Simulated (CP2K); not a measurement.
# C3H6BS− (SMILES C#C[BH2-]SC): MNDO

What is the vertical singlet–triplet gap of C3H6BS− at MNDO? Input form: an ASE script.

The results are computed with CP2K 2026.2.

2 further runs of the same task are left out: 1 that didn't finish, 1 set aside as unsound or not needed.

**1. Starting point**

C3H6BS− has 11 atoms, charge -1, and is taken as a singlet. SMILES: `C#C[BH2-]SC`. The coordinates come from a GFN2-xTB relaxation. This is one conformer, not always the lowest.

Bond lengths: C1–C2 1.204 Å, C2–B3 1.557 Å, B3–S4 1.980 Å, S4–C5 1.817 Å, C1–H6 1.058 Å, B3–H7 1.205 Å, B3–H8 1.212 Å, C5–H9 1.089 Å, C5–H10 1.089 Å, C5–H11 1.090 Å. Some angles: C1–C2–B3 177.0°, C2–B3–S4 107.3°, B3–S4–C5 98.2°, C2–C1–H6 178.6°, C2–B3–H7 112.4°, C2–B3–H8 111.8°, S4–B3–H7 105.7°, S4–B3–H8 106.3°, S4–C5–H9 108.7°, S4–C5–H10 109.1°.

**2. Energy and gradient at MNDO**

Input file cp2k_ase.py:

```python
import numpy as np
from ase import Atoms
from ase.calculators.cp2k import CP2K

atoms = Atoms(['C', 'C', 'B', 'S', 'C', 'H', 'H', 'H', 'H', 'H', 'H'],
              positions=[(-1.404880, 1.513020, 1.096780),
                         (-0.789630, 0.478950, 1.134130),
                         (0.021720, -0.850030, 1.101500),
                         (1.627650, -0.532760, -0.011720),
                         (0.786370, -0.096560, -1.561860),
                         (-1.942410, 2.423740, 1.090020),
                         (0.435050, -1.161960, 2.189300),
                         (-0.596140, -1.740970, 0.560320),
                         (1.533790, 0.214470, -2.289840),
                         (0.086220, 0.715000, -1.370310),
                         (0.242250, -0.962880, -1.938340)])
atoms.set_cell([19.6, 20.2, 20.5])
atoms.center()
template = """
&FORCE_EVAL
    METHOD QS
    &DFT
        CHARGE -1
        &QS
            METHOD MNDO
            EPS_DEFAULT 1.0E-10
            &SE
                &COULOMB
                    CUTOFF [angstrom] 50
                    RC_RANGE [angstrom] 0
                &END COULOMB
                &EXCHANGE
                    CUTOFF [angstrom] 50
                    RC_RANGE [angstrom] 0
                &END EXCHANGE
            &END SE
        &END QS
        &POISSON
            PERIODIC NONE
            POISSON_SOLVER ANALYTIC
        &END POISSON
        &SCF
            SCF_GUESS ATOMIC
            EPS_SCF 1.0E-06
            MAX_SCF 30
            &OT
                MINIMIZER DIIS
                PRECONDITIONER FULL_ALL
            &END OT
            &OUTER_SCF
                EPS_SCF 1.0E-06
                MAX_SCF 10
            &END OUTER_SCF
        &END SCF
        &PRINT
            &MOMENTS
                PERIODIC F
                REFERENCE COM
                MAX_MOMENT 1
            &END MOMENTS
            &MO_CUBES
                NLUMO 1
                NHOMO -1
                WRITE_CUBE F
            &END MO_CUBES
            &HIRSHFELD OFF
            &END HIRSHFELD
        &END PRINT
    &END DFT
    &SUBSYS
    &END SUBSYS
&END FORCE_EVAL
"""
calc = CP2K(command="cp2k.psmp -s", label="job", inp=template, basis_set=None, basis_set_file=None, potential_file=None, pseudo_potential=None, xc=None, cutoff=None, max_scf=None, charge=None, uks=False,
            force_eval_method=None, print_level="LOW", poisson_solver=None, stress_tensor=False)
atoms.calc = calc
e = atoms.get_potential_energy()
f = atoms.get_forces()
print(f"energy = {e:.6f} eV")
print("forces (eV/angstrom):")
for s, v in zip(atoms.get_chemical_symbols(), f):
    print(f"{s:2s} {v[0]:10.5f} {v[1]:10.5f} {v[2]:10.5f}")
```

Started as:

```sh
$ OMP_NUM_THREADS=1 python cp2k_ase.py
```

What it wrote:

```text
energy = -768.533310 eV
forces (eV/angstrom):
C    -0.31125    0.42553    0.21563
C     0.82659   -1.53679   -0.02234
B     1.33717    1.05481   -0.92066
S    -3.71631    0.16794   -0.84371
C     1.70062   -0.84261    2.76974
H     0.22434   -0.39676   -0.01981
H    -0.34740    0.19315   -0.77431
H     0.42226    0.67583    0.53977
H     0.42376    0.18635   -0.43590
H    -0.31048    0.50837   -0.17758
H    -0.24930   -0.43581   -0.33082
```

job.out (excerpt; [...] marks lines left out):

```text
CP2K| version string:                                       CP2K version 2026.2
[...]
 GLOBAL| Method name                                                        CP2K
[...]
 GLOBAL| Run type                                                   ENERGY_FORCE
[...]
 *** WARNING in qs_kind_types.F:2264 :: Information provided in the input ***
 *** file regarding BASIS for KIND <C> will be ignored!                   ***
 *** WARNING in qs_kind_types.F:2264 :: Information provided in the input ***
 *** file regarding BASIS for KIND <B> will be ignored!                   ***
 *** WARNING in qs_kind_types.F:2264 :: Information provided in the input ***
 *** file regarding BASIS for KIND <S> will be ignored!                   ***
 *** WARNING in qs_kind_types.F:2264 :: Information provided in the input ***
 *** file regarding BASIS for KIND <H> will be ignored!                   ***
[...]
                             - Atoms:                                         11
[...]
                             - Spherical basis functions:                     26
[...]
 Number of electrons:                                                         28
[...]
     1 OT DIIS     0.15E+00    0.0     0.36765631       -22.4815897300 -2.25E+01
[...]
     8 OT DIIS     0.15E+00    0.0     0.00000067       -28.2430806973 -5.48E-10
  *** SCF run converged in     8 steps ***
  Core-core repulsion energy [eV]:                           1702.20001188790980
  Core Hamiltonian energy [eV]:                             -1206.37752633533091
  Two-electron integral energy [eV]:                        -2528.71159139867950
  Electronic energy [eV]:                                   -2470.73332203467044
  Total energy [eV]:                                         -768.53331014676110
  Atomic reference energy [eV]:                               767.81931061186992
  Heat of formation [kcal/mol]:                               -16.46522173084637
[...]
 SE_DIPOLE| Moment [Debye]          0.04107612      -1.98819918       2.88914183
 SE_DIPOLE| Derivative [a.u.]       0.00000000       0.00000000       0.00000000
 *** WARNING in qs_scf_post_se.F:140 :: Printing of MO cube files not ***
 *** implemented for Semi-Empirical method.                           ***
 ENERGY| Total FORCE_EVAL ( QS ) energy [hartree]            -28.243080697369166
[...]
```

Run time: 1.8 s. Hardware: 1 thread of Arm Neoverse N1, shared host; peak memory 0.14 GiB.

**3. The triplet at the same level**

Input file run.py:

```python
import numpy as np
from ase import Atoms
from ase.calculators.cp2k import CP2K

atoms = Atoms(['C', 'C', 'B', 'S', 'C', 'H', 'H', 'H', 'H', 'H', 'H'],
              positions=[(-1.404880, 1.513020, 1.096780),
                         (-0.789630, 0.478950, 1.134130),
                         (0.021720, -0.850030, 1.101500),
                         (1.627650, -0.532760, -0.011720),
                         (0.786370, -0.096560, -1.561860),
                         (-1.942410, 2.423740, 1.090020),
                         (0.435050, -1.161960, 2.189300),
                         (-0.596140, -1.740970, 0.560320),
                         (1.533790, 0.214470, -2.289840),
                         (0.086220, 0.715000, -1.370310),
                         (0.242250, -0.962880, -1.938340)])
atoms.set_cell([19.6, 20.2, 20.5])
atoms.center()
cp2k_input = """
&FORCE_EVAL
  METHOD QS
  &DFT
    CHARGE -1
    MULTIPLICITY 3
    UKS T
    &QS
      METHOD MNDO
      EPS_DEFAULT 1.0E-10
      &SE
        &COULOMB
          CUTOFF [angstrom] 50
          RC_RANGE [angstrom] 0
        &END COULOMB
        &EXCHANGE
          CUTOFF [angstrom] 50
          RC_RANGE [angstrom] 0
        &END EXCHANGE
      &END SE
    &END QS
    &POISSON
      PERIODIC NONE
      POISSON_SOLVER ANALYTIC
    &END POISSON
    &SCF
      SCF_GUESS ATOMIC
      EPS_SCF 1.0E-06
      MAX_SCF 40
      &OT
        MINIMIZER DIIS
        PRECONDITIONER FULL_ALL
      &END OT
      &OUTER_SCF
        EPS_SCF 1.0E-06
        MAX_SCF 5
      &END OUTER_SCF
    &END SCF
    &PRINT
      &MOMENTS
        PERIODIC F
        REFERENCE COM
        MAX_MOMENT 1
      &END MOMENTS
      &MO_CUBES
        NLUMO 5
        NHOMO -1
        WRITE_CUBE F
      &END MO_CUBES
      &HIRSHFELD OFF
      &END HIRSHFELD
    &END PRINT
  &END DFT
  &SUBSYS
  &END SUBSYS
&END FORCE_EVAL
"""
calculator = CP2K(command="cp2k.psmp -s", label="run", inp=cp2k_input, basis_set=None, basis_set_file=None, potential_file=None, pseudo_potential=None, xc=None, cutoff=None, max_scf=None, charge=None, uks=False,
            force_eval_method=None, print_level="LOW", poisson_solver=None, stress_tensor=False)
atoms.calc = calculator
print("E / eV:", round(atoms.get_potential_energy(), 6))
forces = atoms.get_forces()
print(np.array2string(forces, precision=5, suppress_small=True))
print("largest force / (eV/A): %.4f" % np.linalg.norm(forces, axis=1).max())
```

Started as:

```sh
$ OMP_NUM_THREADS=1 python run.py
```

What it wrote:

```text
E / eV: -765.122095
[[ -5.49203   9.25607  -0.16649]
 [  6.30922 -10.9755    0.39798]
 [  0.87884   1.52387  -0.83649]
 [ -3.60142   0.20991  -0.91947]
 [  1.69139  -0.8378    2.77915]
 [  0.21137  -0.33347  -0.03211]
 [ -0.30442   0.21647  -0.77866]
 [  0.43718   0.68287   0.51047]
 [  0.42655   0.18672  -0.44092]
 [ -0.30667   0.5053   -0.18197]
 [ -0.24999  -0.43445  -0.3315 ]]
largest force / (eV/A): 12.6659
```

run.out (excerpt; [...] marks lines left out):

```text
CP2K| version string:                                       CP2K version 2026.2
[...]
 GLOBAL| Method name                                                        CP2K
[...]
 GLOBAL| Run type                                                   ENERGY_FORCE
[...]
 *** WARNING in qs_kind_types.F:2264 :: Information provided in the input ***
 *** file regarding BASIS for KIND <C> will be ignored!                   ***
 *** WARNING in qs_kind_types.F:2264 :: Information provided in the input ***
 *** file regarding BASIS for KIND <B> will be ignored!                   ***
 *** WARNING in qs_kind_types.F:2264 :: Information provided in the input ***
 *** file regarding BASIS for KIND <S> will be ignored!                   ***
 *** WARNING in qs_kind_types.F:2264 :: Information provided in the input ***
 *** file regarding BASIS for KIND <H> will be ignored!                   ***
[...]
                             - Atoms:                                         11
[...]
                             - Spherical basis functions:                     26
[...]
 Number of electrons:                                                         15
[...]
     1 OT DIIS     0.15E+00    0.0     0.18030009       -22.4592419974 -2.25E+01
[...]
     1 OT DIIS     0.15E+00    0.1     0.00000070       -28.1177208506 -3.80E-09
  *** SCF run converged in     1 steps ***
  Core-core repulsion energy [eV]:                           1702.20001188790980
  Core Hamiltonian energy [eV]:                             -1202.21441890722485
  Two-electron integral energy [eV]:                        -2530.21537643379543
  Electronic energy [eV]:                                   -2467.32210712412279
  Total energy [eV]:                                         -765.12209523621289
  Atomic reference energy [eV]:                               767.81931061186992
  Heat of formation [kcal/mol]:                                62.19926911131031
[...]
 SE_DIPOLE| Moment [Debye]          0.11043127      -2.24020394       2.93024162
 SE_DIPOLE| Derivative [a.u.]       0.00000000       0.00000000       0.00000000
 *** WARNING in qs_scf_post_se.F:140 :: Printing of MO cube files not ***
 *** implemented for Semi-Empirical method.                           ***
 ENERGY| Total FORCE_EVAL ( QS ) energy [hartree]            -28.117720850613985
[...]
```

Run time: 3.3 s. Hardware: 1 thread of Arm Neoverse N1, shared host; peak memory 0.14 GiB.

**4. What came out**

Level: MNDO.

| quantity | value |
| --- | --- |
| singlet: total energy | -28.24308 Eh |
| singlet: heat of formation | -16.5 kcal/mol |
| triplet: total energy | -28.11772 Eh |
| triplet: heat of formation | 62.2 kcal/mol |
| vertical energy of the triplet above the singlet | 3.411 eV |

**Reading.** At this shape the triplet lies 3.41 eV (329 kJ/mol) above the singlet.
